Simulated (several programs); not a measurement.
# NiOS (Janus 1T monolayer) from semi-empirical methods to plane-wave DFT

A free-standing Janus 1T monolayer of NiOS, relaxed with r2SCAN in the unnamed code, was computed with several methods. In-plane lattice: a = 3.048 Å, b = 3.048 Å, γ = 120.0°; thickness between the outer nuclei 2.14 Å. Ni has 3 O at 1.97 Å and 3 S at 2.16 Å; O has 3 Ni at 1.97 Å; S has 3 Ni at 2.16 Å. The structure was generated, not taken from experiment, and needn't be the ground state; spin polarisation is off.

```
CELL_PARAMETERS angstrom
3.04822 0.00000 0.00000
-1.52411 2.63983 0.00000
0.00000 0.00000 28.72924
ATOMIC_POSITIONS crystal
Ni 0.00000 0.00000 0.31747
O 0.33333 0.66667 0.34839
S 0.66667 0.33333 0.27395
```
Periodic in the plane only; c spans the vacuum.

Gaps and times are for a single point on this cell. Times are rough, from shared hosts (Arm Neoverse V2; Intel Xeon Platinum 8259CL CPU @ 2.50GHz), and each method has its own mesh and cell size. PM6 (MOPAC), PM7 (MOPAC), GFN1-xTB (tblite), GFN2-xTB (tblite) treat a cluster of cells at its zone centre, which samples few k points: where these miss a band edge, the gap comes out too large for that reason alone. Gaps from k meshes are read at a limited set of points (mesh, symmetry points, PBE's band edges), so each method's own least gap may be somewhat smaller. xTB and the PM methods were fitted mostly to molecules, and can miss a solid's gap by electronvolts. Minimal bases can be far off for gaps. Times of the plane-wave rungs are withheld (a dash), since they come from other jobs, hosts and meshes; the meshes of hybrids and Hartree-Fock don't converge their gaps to the digits shown. The open d shell was run without spin, which may not be the ground state of these methods, hybrids least of all. GLLB-SC's gap includes the derivative discontinuity. d marks a direct gap, i an indirect one (no mark: not told apart), a dash a value that wasn't computed or didn't pass its checks.

| method | kind | gap (eV) | atoms computed | processor time |
| --- | --- | --- | --- | --- |
| GFN1-xTB (tblite) | tight binding | 0.96 | cluster | – |
| GFN2-xTB (tblite) | tight binding | 0.51 | cluster | – |
| PM6 (MOPAC) | semi-empirical | 6.58 | cluster | – |
| light PBE (260 eV, its own mesh) | light plane-wave | 0.29 i | 3 | 3.4 s |
| PBE/single zeta (GPAW) | small basis | 0.55 i | 3 | – |
| PBE | semilocal | 0.31 i | 3 | – |
| LDA | semilocal | 0.23 i | 3 | – |
| r2SCAN | semilocal | 0.54 i | 3 | – |
| PM7 (MOPAC) | semi-empirical | 4.68 | cluster | – |
| GLLB-SC (GPAW) | model potential | 0.65 | 3 | – |
| HSE06 | hybrid | 1.31 i | 3 | – |
| PBE0 | hybrid | 2.03 i | 3 | – |
| Hartree-Fock | exact exchange | 7.70 i | 3 | – |
| r2SCAN0 | hybrid | 2.13 i | 3 | – |
